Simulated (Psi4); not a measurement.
# C3F6 (hexafluoropropylene): CAM-B3LYP/def2-TZVP (density fitting)

What is the vertical ionisation energy of C3F6 (hexafluoropropylene) at CAM-B3LYP/def2-TZVP (density fitting)? 

Program for the calculation: Psi4 1.11.

## Step 1: The molecule

C3F6: 9 atoms, total charge 0, spin state singlet. As SMILES, `FC(F)=C(F)C(F)(F)F`. The coordinates come from a PBE0-D4/def2-TZVP relaxation.

Bond lengths: F1–C2 1.301 Å, C2–F3 1.303 Å, C2–C4 1.326 Å, C4–F5 1.331 Å, C4–C6 1.496 Å, C6–F7 1.336 Å, C6–F8 1.336 Å, C6–F9 1.328 Å. Some angles: F1–C2–F3 112.0°, F1–C2–C4 125.6°, F3–C2–C4 122.4°, C2–C4–F5 119.2°, C2–C4–C6 127.4°, F5–C4–C6 113.4°, C4–C6–F7 110.5°, C4–C6–F8 110.5°, C4–C6–F9 111.9°, F7–C6–F8 107.1°.

## Step 2: The energy at CAM-B3LYP/def2-TZVP (density fitting)

Input file calc.in:

```
memory 2200 mb

molecule molecule1 {
  0 1
  F      2.023520    -0.271130     0.593250
  C      1.311770    -0.079850    -0.478440
  F      2.048190    -0.035240    -1.552840
  C     -0.006940     0.057990    -0.514960
  F     -0.607110     0.248910    -1.687470
  C     -0.955770     0.025720     0.641250
  F     -1.850240    -0.954150     0.485310
  F     -1.637730     1.171760     0.718770
  F     -0.325700    -0.164010     1.795120
  symmetry c1
  no_reorient
  no_com
}

set globals {
  basis                def2-TZVP
  reference            rks
  puream               true
  e_convergence        1e-09
  d_convergence        1e-08
  scf_type             df
  dft_radial_points    99
  dft_spherical_points 590
}

energy_value, wavefunction = energy('cam-b3lyp', return_wfn=True)
oeprop(wavefunction, 'MULLIKEN_CHARGES', 'DIPOLE', 'WIBERG_LOWDIN_INDICES', title='CAM-B3LYP')
```

Started as:

```sh
$ psi4 -n 1 calc.in calc.out
```

calc.out, cut to the lines that bear on the results:

```text
[...]
  Running in c1 symmetry.
[...]
  Nuclear repulsion =  512.614789638362709
[...]
  Multiplicity = 1
[...]
  Nalpha       = 36
  Nbeta        = 36
[...]
    Number of basis functions: 279
[...]
   @DF-RKS iter   1:  -713.32511879896242   -1.50649e-01   2.39205e-03 DIIS/ADIIS
[...]
   @DF-RKS iter  12:  -713.46238923758233   -1.21645e-11   8.17905e-09 DIIS
[...]
    Orbital Energies [Eh]
    ---------------------
    Doubly Occupied:
       1A    -24.840132     2A    -24.838181     3A    -24.817892
       4A    -24.811492     5A    -24.810314     6A    -24.810305
       7A    -10.535145     8A    -10.467433     9A    -10.382238
      10A     -1.432804    11A     -1.425082    12A     -1.366180
      13A     -1.354892    14A     -1.339493    15A     -1.333296
      16A     -0.932999    17A     -0.832936    18A     -0.763494
      19A     -0.726844    20A     -0.713149    21A     -0.699832
      22A     -0.689915    23A     -0.661526    24A     -0.654808
      25A     -0.588225    26A     -0.575154    27A     -0.571370
      28A     -0.567546    29A     -0.565380    30A     -0.559395
      31A     -0.549963    32A     -0.528532    33A     -0.526083
      34A     -0.509734    35A     -0.482583    36A     -0.359073
[...]
  @DF-RKS Final Energy:  -713.46238923758233
   => Energetics <=
    Nuclear Repulsion Energy =            512.6147896383627085
    One-Electron Energy =               -2008.5263768092893315
    Two-Electron Energy =                 841.1620028019971187
    DFT Exchange-Correlation Energy =     -58.7128048686528032
    Empirical Dispersion Energy =           0.0000000000000000
    VV10 Nonlocal Energy =                  0.0000000000000000
    Total Energy =                       -713.4623892375823289
[...]
 Multipole Moments:
 ------------------------------------------------------------------------------------
     Multipole            Electronic (a.u.)      Nuclear  (a.u.)        Total (a.u.)
 ------------------------------------------------------------------------------------
 L = 1.  Multiply by 2.5417464519 to convert [e a0] to [Debye]
 Dipole X            :          2.4061439           -1.9790535            0.4270905
 Dipole Y            :         -0.0146109           -0.0218830           -0.0364939
 Dipole Z            :         -2.0565496            1.9962311           -0.0603185
 Magnitude           :                                                    0.4328699
[...]
  Mulliken Charges: (a.u.)
   Center  Symbol    Alpha    Beta     Spin     Total
       1     F     4.56311  4.56311  0.00000 -0.12622
       2     C     2.81784  2.81784  0.00000  0.36431
       3     F     4.56572  4.56572  0.00000 -0.13144
       4     C     2.98218  2.98218  0.00000  0.03565
       5     F     4.58418  4.58418  0.00000 -0.16837
       6     C     2.75686  2.75686  0.00000  0.48627
       7     F     4.57700  4.57700  0.00000 -0.15400
       8     F     4.57699  4.57699  0.00000 -0.15398
       9     F     4.57611  4.57611  0.00000 -0.15221
   Total alpha = 36.00000, Total beta = 36.00000, Total charge =  0.00000
[...]
```

It took 48 s on 1 thread of AMD EPYC 9R45 (Zen 5), shared host; peak memory 1.8 GiB.

## Step 3: The doublet cation, same level

Input file job.dat:

```
memory 2200 MB

molecule geom {
  1 2
  F      2.023520    -0.271130     0.593250
  C      1.311770    -0.079850    -0.478440
  F      2.048190    -0.035240    -1.552840
  C     -0.006940     0.057990    -0.514960
  F     -0.607110     0.248910    -1.687470
  C     -0.955770     0.025720     0.641250
  F     -1.850240    -0.954150     0.485310
  F     -1.637730     1.171760     0.718770
  F     -0.325700    -0.164010     1.795120
  units angstrom
  symmetry c1
  no_reorient
  no_com
}

set basis def2-TZVP
set reference uks
set puream true
set e_convergence 1e-09
set d_convergence 1e-08
set scf_type df
set dft_radial_points 99
set dft_spherical_points 590
set maxiter 100

result, w = energy("cam-b3lyp", return_wfn=True)
oeprop(w, "LOWDIN_CHARGES", "WIBERG_LOWDIN_INDICES", "QUADRUPOLE")
```

Started as:

```sh
$ psi4 job.dat job.out -n 1
```

job.out, cut to the lines that bear on the results:

```text
[...]
  Running in c1 symmetry.
[...]
  Nuclear repulsion =  512.614789638362709
[...]
  Multiplicity = 2
[...]
  Nalpha       = 36
  Nbeta        = 35
[...]
    Number of basis functions: 279
[...]
   @DF-UKS iter   1:  -712.94271517266327    2.31755e-01   2.20550e-03 ADIIS/DIIS
[...]
   @DF-UKS iter  14:  -713.06034096602139   -2.95586e-11   8.02408e-09 DIIS
[...]
   @S^2 Observed:                7.522146406E-01
[...]
  @DF-UKS Final Energy:  -713.06034096602139
   => Energetics <=
    Nuclear Repulsion Energy =            512.6147896383627085
    One-Electron Energy =               -1990.9750501086416534
    Two-Electron Energy =                 823.7224865521220636
    DFT Exchange-Correlation Energy =     -58.4225670478644687
    Empirical Dispersion Energy =           0.0000000000000000
    VV10 Nonlocal Energy =                  0.0000000000000000
    Total Energy =                       -713.0603409660213856
  UHF NO Occupations:
  HONO-2 :   34  A 1.9997218
  HONO-1 :   35  A 1.9996716
[...]
 Multipole Moments:
 ------------------------------------------------------------------------------------
     Multipole            Electronic (a.u.)      Nuclear  (a.u.)        Total (a.u.)
 ------------------------------------------------------------------------------------
 L = 1.  Multiply by 2.5417464519 to convert [e a0] to [Debye]
 Dipole X            :          3.2520489           -1.9790535            1.2729955
 Dipole Y            :         -0.0126628           -0.0218830           -0.0345459
 Dipole Z            :         -2.8465052            1.9962311           -0.8502741
 Magnitude           :                                                    1.5312338
 L = 2.  Multiply by 1.3450342976 to convert [e a0^2] to [Debye ang]
 Quadrupole XX       :       -561.1112670          534.3564465          -26.7548205
 Quadrupole XY       :         30.5356431          -30.8096268           -0.2739837
[...]
```

It took 93 s on 1 thread of AMD EPYC 9R45 (Zen 5), shared host; peak memory 1.8 GiB.

## Step 4: Summary of results

At CAM-B3LYP/def2-TZVP (density fitting):

| quantity | value |
| --- | --- |
| singlet C3F6: total energy | -713.46239 Eh |
| singlet C3F6: dipole moment | 1.10 D |
| singlet C3F6: HOMO energy | -9.77 eV |
| singlet C3F6: LUMO energy | 0.67 eV |
| singlet C3F6: HOMO–LUMO gap | 10.44 eV |
| doublet cation: total energy | -713.06034 Eh |
| doublet cation: HOMO energy (highest over α and β) | -18.27 eV |
| doublet cation: LUMO energy (lowest over α and β) | -12.11 eV |
| doublet cation: ⟨S²⟩ | 0.752 |
| vertical ionisation energy (to the doublet cation) | 10.940 eV |

**Reading.** The vertical ionisation energy comes to 10.94 eV (1056 kJ/mol). −ε(HOMO) before ionisation, 9.77 eV, is 1.17 eV below this ionisation energy.
